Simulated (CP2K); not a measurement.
# MNDO run of BSnSiNH7F (SMILES N[SiH]([SnH3])BF), part 2 of 2

CP2K 2026.2. Earlier steps stand in the parts before.

## Step 3: The doublet cation, same level

The input, qs.inp:

```
&FORCE_EVAL
  METHOD Quickstep
  &DFT
    CHARGE 1
    MULTIPLICITY 2
    UNRESTRICTED_KOHN_SHAM T
    ! Quickstep
    &QS
      METHOD MNDO
      EPS_DEFAULT 1.0E-10
      &SE
        &COULOMB
          CUTOFF [angstrom] 50
          RC_RANGE [angstrom] 0
        &END COULOMB
        &EXCHANGE
          CUTOFF [angstrom] 50
          RC_RANGE [angstrom] 0
        &END EXCHANGE
      &END SE
    &END QS
    ! isolated system
    &POISSON
      PERIODIC NONE
      POISSON_SOLVER ANALYTIC
    &END POISSON
    ! SCF settings
    &SCF
      SCF_GUESS ATOMIC
      EPS_SCF 1.0E-07
      MAX_SCF 150
      ADDED_MOS 4
      &DIAGONALIZATION
        ALGORITHM STANDARD
      &END DIAGONALIZATION
      &MIXING
        METHOD DIRECT_P_MIXING
        ALPHA 0.4
      &END MIXING
    &END SCF
    &PRINT
      &MOMENTS
        PERIODIC F
        REFERENCE COM
        MAX_MOMENT 1
      &END MOMENTS
      &MO ON
        ENERGIES T
        OCCUPATION_NUMBERS T
        NDIGITS 6
        &EACH
          QS_SCF 0
        &END EACH
        ADD_LAST NUMERIC
      &END MO
      &HIRSHFELD OFF
      &END HIRSHFELD
    &END PRINT
  &END DFT
  &SUBSYS
    ! box in angstrom
    &CELL
      ABC 13.6 12.8 12.7
      PERIODIC NONE
    &END CELL
    &COORD
      N      4.787850     5.284500     6.264400
      Si     6.266550     5.938500     5.556200
      Sn     8.075350     5.710700     7.240900
      B      6.149250     7.823200     5.078500
      F      5.750950     8.776800     6.081900
      H      3.992450     5.519200     5.542100
      H      4.546450     5.932800     7.082000
      H      6.647650     5.180600     4.349600
      H      7.700650     6.658800     8.720100
      H      9.607550     6.309900     6.597100
      H      8.279850     4.023200     7.709600
      H      6.247850     8.164600     3.979900
    &END COORD
  &END SUBSYS
  &PRINT
    &FORCES ON
    &END FORCES
  &END PRINT
&END FORCE_EVAL

&GLOBAL
  PROJECT_NAME qs
  RUN_TYPE ENERGY_FORCE
  PRINT_LEVEL MEDIUM
&END GLOBAL
```

The run is started by

```
$ OMP_NUM_THREADS=1 cp2k.psmp -i qs.inp > qs.out 2>&1
```

The program printed:

```text
CP2K| version string:                                       CP2K version 2026.2
 CP2K| Input file name                                                    qs.inp

 GLOBAL| Basis set file name                                           BASIS_SET
 GLOBAL| Potential file name                                           POTENTIAL
 GLOBAL| Coordinate file name                                      __STD_INPUT__
 GLOBAL| Method name                                                        CP2K
 GLOBAL| Project name                                                         qs
 GLOBAL| Run type                                                   ENERGY_FORCE
 GLOBAL| FFT library                                                       FFTW3
 GLOBAL| Diagonalization library                                       ScaLAPACK
 GLOBAL| Global print level                                               MEDIUM
 GLOBAL| Total number of message passing processes                             1
 GLOBAL| Number of threads for this process                                    1
 GLOBAL| CPU model name                                                  UNKNOWN

 CELL| Volume [angstrom^3]:                                          2210.816000
 CELL| Vector a [angstrom]:      13.600     0.000     0.000   |a| =    13.600000
 CELL| Vector b [angstrom]:       0.000    12.800     0.000   |b| =    12.800000
 CELL| Vector c [angstrom]:       0.000     0.000    12.700   |c| =    12.700000
 CELL| Angle (b,c), alpha [degree]:                                    90.000000
 CELL| Angle (a,c), beta  [degree]:                                    90.000000
 CELL| Angle (a,b), gamma [degree]:                                    90.000000
 CELL| Numerically orthorhombic:                                             YES
 CELL| Periodicity                                                          NONE

 GENERATE|  Preliminary Number of Bonds generated:                             0
 GENERATE|  Achieved consistency in connectivity generation.

                                   2008 - 2015

 SEMIEMPIRICAL|                             Coulomb Integral cutoff/taper values
 SEMIEMPIRICAL| Cutoff [a.u.]                                             94.486
 SEMIEMPIRICAL| Taper  [a.u.]                                             94.486
 SEMIEMPIRICAL| Range  [a.u.]                                              0.000

 SEMIEMPIRICAL|                            Exchange Integral cutoff/taper values
 SEMIEMPIRICAL| Cutoff [a.u.]                                             94.486
 SEMIEMPIRICAL| Taper  [a.u.]                                             94.486
 SEMIEMPIRICAL| Range  [a.u.]                                              0.000

 ATOMIC KIND INFORMATION

  1. Atomic kind: N                                     Number of atoms:       1

     Orbital Basis Set                                           Nitrogen_STO-6G

       Number of orbital shell sets:                                           2
       Number of orbital shells:                                               2
       Number of primitive Cartesian functions:                               12
       Number of Cartesian basis functions:                                    4
       Number of spherical basis functions:                                    4
       Norm type:                                                              2

     AE Potential information for                                       Nitrogen
       Gaussian exponent of the core charge distribution:               3.555556
       Electronic configuration (s p d ...):                       2   3   0   0

  2. Atomic kind: Si                                    Number of atoms:       1

     Orbital Basis Set                                            Silicon_STO-6G

       Number of orbital shell sets:                                           2
       Number of orbital shells:                                               2
       Number of primitive Cartesian functions:                               12
       Number of Cartesian basis functions:                                    4
       Number of spherical basis functions:                                    4
       Norm type:                                                              2

     AE Potential information for                                        Silicon
       Gaussian exponent of the core charge distribution:               1.623245
       Electronic configuration (s p d ...):                       2   2   0   0

  3. Atomic kind: Sn                                    Number of atoms:       1

     Orbital Basis Set                                                Tin_STO-6G

       Number of orbital shell sets:                                           2
       Number of orbital shells:                                               2
       Number of primitive Cartesian functions:                               12
       Number of Cartesian basis functions:                                    4
       Number of spherical basis functions:                                    4
       Norm type:                                                              2

     AE Potential information for                                            Tin
       Gaussian exponent of the core charge distribution:               1.005986
       Electronic configuration (s p d ...):                       2   2   0   0

  4. Atomic kind: B                                     Number of atoms:       1

     Orbital Basis Set                                              Boron_STO-6G

[... 115 lines left out ...]
  Step     Update method      Time    Convergence         Total energy    Change
[... 54 lines left out ...]
  *** SCF run converged in    52 steps ***

  Core-core repulsion energy [eV]:                           1848.12721175384422
  Core Hamiltonian energy [eV]:                             -1627.93115645063472
  Two-electron integral energy [eV]:                        -2497.54227563495533
  Electronic energy [eV]:                                   -2876.70229426811238

  Total energy [eV]:                                        -1028.57508251426816

  Atomic reference energy [eV]:                              1037.32380535869379
  Heat of formation [kcal/mol]:                               201.75035760654566

 MO| ALPHA EIGENVALUES AND OCCUPATION NUMBERS
 MO|
 MO|  Index      Eigenvalue [a.u.]        Eigenvalue [eV]             Occupation
 MO|      1              -1.803803             -49.083967               1.000000
 MO|      2              -1.387594             -37.758350               1.000000
 MO|      3              -1.012281             -27.545575               1.000000
[... 15 lines of this table left out ...]
 MO|     19              -0.147421              -4.011527               0.000000
 MO| Sum:                                                              15.000000
 MO| E(Fermi):           -0.566540 a.u.        -15.416349 eV
 MO| Band gap:            0.315955 a.u.          8.597578 eV

 MO| BETA EIGENVALUES AND OCCUPATION NUMBERS
 MO|
 MO|  Index      Eigenvalue [a.u.]        Eigenvalue [eV]             Occupation
 MO|      1              -1.800126             -48.983924               1.000000
 MO|      2              -1.382559             -37.621356               1.000000
 MO|      3              -0.997815             -27.151930               1.000000
[... 14 lines of this table left out ...]
 MO|     18              -0.163456              -4.447876               0.000000
 MO| Sum:                                                              14.000000
 MO| E(Fermi):           -0.567901 a.u.        -15.453371 eV
 MO| Band gap:            0.216416 a.u.          5.888985 eV

 POPULATION ANALYSIS

 # Atom  Element  Kind  Atomic population (alpha,beta)   Net charge  Spin moment
      1     N        1           2.772516     2.711565    -0.484081     0.060951
      2     Si       2           1.382718     1.320045     1.297238     0.062673
      3     Sn       3           2.162524     1.830115     0.007361     0.332409
[... 8 lines of this table left out ...]
     12     H        6           0.523687     0.440127     0.036186     0.083560
 # Total charge and spin        15.000000    14.000000     1.000000

 SE_DIPOLE| Dipole type                                             non-periodic
 SE_DIPOLE| Moment [a.u.]           0.70822497      -0.00881686       1.29752479
 SE_DIPOLE| Moment [Debye]          1.80012814      -0.02241021       3.29797873
 SE_DIPOLE| Derivative [a.u.]       0.00000000       0.00000000       0.00000000

 ENERGY| Total FORCE_EVAL ( QS ) energy [hartree]            -37.799440408336530

 FORCES| Atomic forces [hartree/bohr]
 FORCES|   Atom     x               y               z               |f|
 FORCES|      1 -3.16078566E-02  8.93350196E-02 -2.31795751E-02   9.75555997E-02
 FORCES|      2 -2.36932027E-02 -4.51441340E-02 -3.90898133E-02   6.42446434E-02
 FORCES|      3  5.95167833E-02  8.47869872E-04  5.39898316E-02   8.03608630E-02
[... 9 lines of this table left out ...]
 FORCES| Sum     2.22044605E-16  4.85722573E-16  2.98372438E-16
 FORCES| Total atomic force                                       6.11764936E-16

 MEMORY| Estimated peak process memory [MiB]                                 138

 -------------------------------------------------------------------------------
 ----                             MULTIGRID INFO                            ----
 -------------------------------------------------------------------------------
 total grid count     :          4422              cutoff [a.u.]            1.00

 -------------------------------------------------------------------------------
 -                                                                             -
 -                                T I M I N G                                  -
 -                                                                             -
 -------------------------------------------------------------------------------
 SUBROUTINE                       CALLS  ASD         SELF TIME        TOTAL TIME
                                MAXIMUM       AVERAGE  MAXIMUM  AVERAGE  MAXIMUM
 CP2K                                 1  1.0    0.004    0.004    0.214    0.214
 qs_forces                            1  2.0    0.000    0.000    0.202    0.202
 qs_energies                          1  3.0    0.000    0.000    0.198    0.198
 scf_env_do_scf                       1  4.0    0.000    0.000    0.196    0.196
 scf_env_do_scf_inner_loop           52  5.0    0.003    0.003    0.196    0.196
 qs_scf_new_mos                      52  6.0    0.001    0.001    0.139    0.139
 calculate_dm_sparse                104  7.0    0.001    0.001    0.087    0.087
 cp_dbcsr_plus_fm_fm_t              104  8.0    0.001    0.001    0.086    0.086
 dbcsr_multiply_generic             104  9.0    0.004    0.004    0.065    0.065
 qs_ks_update_qs_env                 52  6.0    0.000    0.000    0.046    0.046
 rebuild_ks_matrix                   53  6.9    0.000    0.000    0.045    0.045
 build_se_fock_matrix                53  7.9    0.001    0.001    0.045    0.045
 make_m2s                           208 10.0    0.002    0.002    0.033    0.033
 build_fock_matrix_coulomb           53  8.9    0.010    0.010    0.032    0.032
 dbcsr_complete_redistribute        312  9.3    0.012    0.012    0.021    0.021
 -------------------------------------------------------------------------------

 -------------------------------------------------------------------------------
```

It took 0.6 s on 1 thread of Arm Neoverse N1, shared host; peak memory 0.14 GiB.

## Step 4: Summary of results

This closing draws on all 2 parts.

At MNDO:

| quantity | value |
| --- | --- |
| singlet BSnSiNH7F: total energy | -38.16209 Eh |
| singlet BSnSiNH7F: dipole moment | 2.20 D |
| singlet BSnSiNH7F: HOMO energy | -10.15 eV |
| singlet BSnSiNH7F: LUMO energy | -1.32 eV |
| singlet BSnSiNH7F: HOMO–LUMO gap | 8.83 eV |
| singlet BSnSiNH7F: heat of formation at this unrelaxed shape | -25.8 kcal/mol |
| singlet BSnSiNH7F: largest force on an atom | 7.016 eV/Å |
| doublet cation: total energy | -37.79944 Eh |
| doublet cation: HOMO energy (highest over α and β) | -15.42 eV |
| doublet cation: LUMO energy (lowest over α and β) | -9.56 eV |
| doublet cation: heat of formation at this unrelaxed shape | 201.8 kcal/mol |
| doublet cation: largest force on an atom | 8.612 eV/Å |
| vertical ionisation energy (to the doublet cation) | 9.868 eV |

What this shows: The vertical ionisation energy comes to 9.87 eV (952 kJ/mol). 
